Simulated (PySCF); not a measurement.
**One shape, several levels: triplet I2**

Aim: a comparison of 6 runs (UHF/STO-3G, UHF/3-21G, U-wB97M-V/def2-TZVPP, U-wB97X/def2-TZVPP, UB2PLYP/def2-TZVPP, USCS-MP2/def2-TZVPP) of triplet I2. Input form: a Python script.

The calculation is run with PySCF 2.14.0.

3 further runs of the same task are left out: 3 set aside as unsound or not needed. Runs told in other sessions of the task aren't counted.

## 1. Starting point

I2: 2 atoms, total charge 0, spin state triplet. As SMILES of the parent species, `II`. The coordinates come from a GFN2-xTB relaxation. That shape belongs to the parent species and isn't relaxed for this state.

Bond lengths: I1–I2 2.665 Å.

## 2. A single-point energy at UHF/STO-3G (run 1)

File job.py:

```python
from pyscf import gto

mol = gto.Mole()
mol.atom = [
    ('I', (0.000000, 0.000000, 0.000000)),
    ('I', (0.000000, 0.000000, 2.665010)),
]
mol.charge = 0
mol.verbose = 3
mol.max_memory = 1860
mol.spin = 2
mol.basis = 'sto-3g'
mol.build()

hf = mol.UHF()
hf.conv_tol = 1e-10
hf.kernel()
if not hf.converged:
    hf = hf.newton().run(hf.mo_coeff, hf.mo_occ)

etot = hf.e_tot
print('E = %.10f Eh' % etot)
```

Run with:

```sh
$ OMP_NUM_THREADS=1 python job.py
```

Output:

```text
converged SCF energy = -13701.2932027379  <S^2> = 2  2S+1 = 3
E = -13701.2932027379 Eh
```

It took 1 s on 1 thread of Arm Neoverse V2, shared host; peak memory 0.13 GiB.

## 3. A single-point energy at UHF/3-21G (run 2)

File input.py:

```python
from pyscf import gto, scf

mol = gto.M(
    atom='I 0.000000 0.000000 0.000000; I 0.000000 0.000000 2.665010',
    max_memory=1860,
    verbose=3,
    basis='3-21g',
    spin=2,
)

hf = scf.UHF(mol)
hf.conv_tol = 1e-10
hf.kernel()
if not hf.converged:
    hf = hf.newton().run(hf.mo_coeff, hf.mo_occ)

e_tot = hf.e_tot
print('E(%s) = %.9f' % ('HF', e_tot))
```

Run with:

```sh
$ OMP_NUM_THREADS=1 python input.py
```

Output:

```text
WARN: HOMO -0.160846884181631 >= LUMO -0.333385509331971

converged SCF energy = -13774.5343210726  <S^2> = 2.0083951  2S+1 = 3.0055915
E(HF) = -13774.534321073
```

It took 0.99 s on 1 thread of Arm Neoverse V2, shared host; peak memory 0.13 GiB.

Runs 3 to 4 aren't shown in full; the table further down has their settings and results.

## 4. The energy at UB2PLYP/def2-TZVPP (core potential) (run 5)

File calc.py:

```python
from pyscf import gto, dft, mp

mol = gto.Mole()
mol.atom = 'I 0.000000 0.000000 0.000000; I 0.000000 0.000000 2.665010'
mol.spin = 2
mol.verbose = 3
mol.basis = 'def2-tzvpp'
mol.charge = 0
mol.max_memory = 1860
mol.ecp = 'def2-svp'
mol.build()

mf = dft.UKS(mol)
mf.xc = '0.53*HF + 0.47*B88, 0.73*LYP'
mf.conv_tol = 1e-10
mf.grids.level = 5
mf.kernel()
if not mf.converged:
    mf = mf.newton().run(mf.mo_coeff, mf.mo_occ)

pt = mp.MP2(mf, frozen=8).run()
energy = mf.e_tot + 0.27 * pt.e_corr
print('PT2 part  %.8f' % (0.27 * pt.e_corr))
print('Final energy', energy)
```

Run with:

```sh
$ OMP_NUM_THREADS=1 python calc.py
```

Output:

```text
WARN: HOMO -1.2507032469258 >= LUMO -1.33298405123422

converged SCF energy = -594.72508606373  <S^2> = 2.0128998  2S+1 = 3.0085875
E(UMP2) = -595.857379826614  E_corr = -1.13229376288297
E(SCS-UMP2) = -595.715482156232  E_corr = -0.990396092501183
PT2 part  -0.30571932
Final energy -595.0308053797089
```

Run time: 18 s. Hardware: 1 thread of Arm Neoverse V2, shared host; peak memory 0.5 GiB.

## 5. A single-point energy at USCS-MP2/def2-TZVPP (core potential) (run 6)

File input.py:

```python
from pyscf import gto, mp

mol = gto.Mole()
mol.atom = '''
I      0.000000     0.000000     0.000000
I      0.000000     0.000000     5.036139
'''
mol.verbose = 3
mol.basis = 'def2-tzvpp'
mol.max_memory = 1860
mol.spin = 2
mol.ecp = 'def2-svp'
mol.unit = 'bohr'
mol.build()

hf = mol.UHF()
hf.conv_tol = 1e-10
hf.kernel()
if not hf.converged:
    hf = hf.newton().run(hf.mo_coeff, hf.mo_occ)

pt = mp.MP2(hf, frozen=8).run()
e_final = hf.e_tot + 1.2 * pt.e_corr_os + pt.e_corr_ss / 3
print('Final energy', e_final)
```

Run with:

```sh
$ OMP_NUM_THREADS=1 python input.py
```

Output:

```text
WARN: HOMO -1.21064657845864 >= LUMO -1.327012459825

converged SCF energy = -593.270516988617  <S^2> = 2.0346982  2S+1 = 3.0230437
E(UMP2) = -594.253345951177  E_corr = -0.982828962559382
E(SCS-UMP2) = -594.129501786114  E_corr = -0.858984797496656
Final energy -594.1295017861141
```

Run time: 5.1 s. Hardware: 1 thread of Arm Neoverse V2, shared host; peak memory 0.3 GiB.

## 6. The series

```tsv
run	level	core potential	integration grid	energy (Eh)	dipole moment (D) of the reference	HOMO energy (eV)	LUMO energy (eV)	wall time
1	UHF/STO-3G	–	–	-13701.293203	0.00	-4.38	0.44	1 s
2	UHF/3-21G	–	–	-13774.534321	0.00	-7.92	-2.59	0.99 s
3	U-wB97M-V/def2-TZVPP (core potential)	def2-svp	5	-595.325179	0.00	-7.49	-3.62	57 s
4	U-wB97X/def2-TZVPP (core potential)	def2-svp	5	-595.454297	0.00	-7.61	-3.57	29 s
5	UB2PLYP/def2-TZVPP (core potential)	def2-svp	5	-595.030805	0.00	-6.42	-4.31	18 s
6	USCS-MP2/def2-TZVPP (core potential)	def2-svp	–	-594.129502	0.00	-8.00	-2.33	5.1 s
```

## 7. Outcome

```
                                                         quantity          value
                                              run 6: total energy  -594.12950 Eh
                      run 6: dipole moment (Hartree–Fock density)         0.00 D
run 6: HOMO energy (Hartree–Fock orbitals) (highest over α and β)       -8.00 eV
 run 6: LUMO energy (Hartree–Fock orbitals) (lowest over α and β)       -2.33 eV
               run 6: correlation energy (8 core orbitals frozen)     -859.0 mEh
                         run 6: ⟨S²⟩ of the reference determinant          2.035
```

What this shows: Totals of different functionals can't be ranked against each other. Some runs of one species differ in core potentials or relativity; totals across that change don't compare. In run 1 the basis is minimal, so the values are rough. In runs 1, 2 relativity is left out where basis or elements ask for it. All runs together took 1.9 min, the longest 57 s.
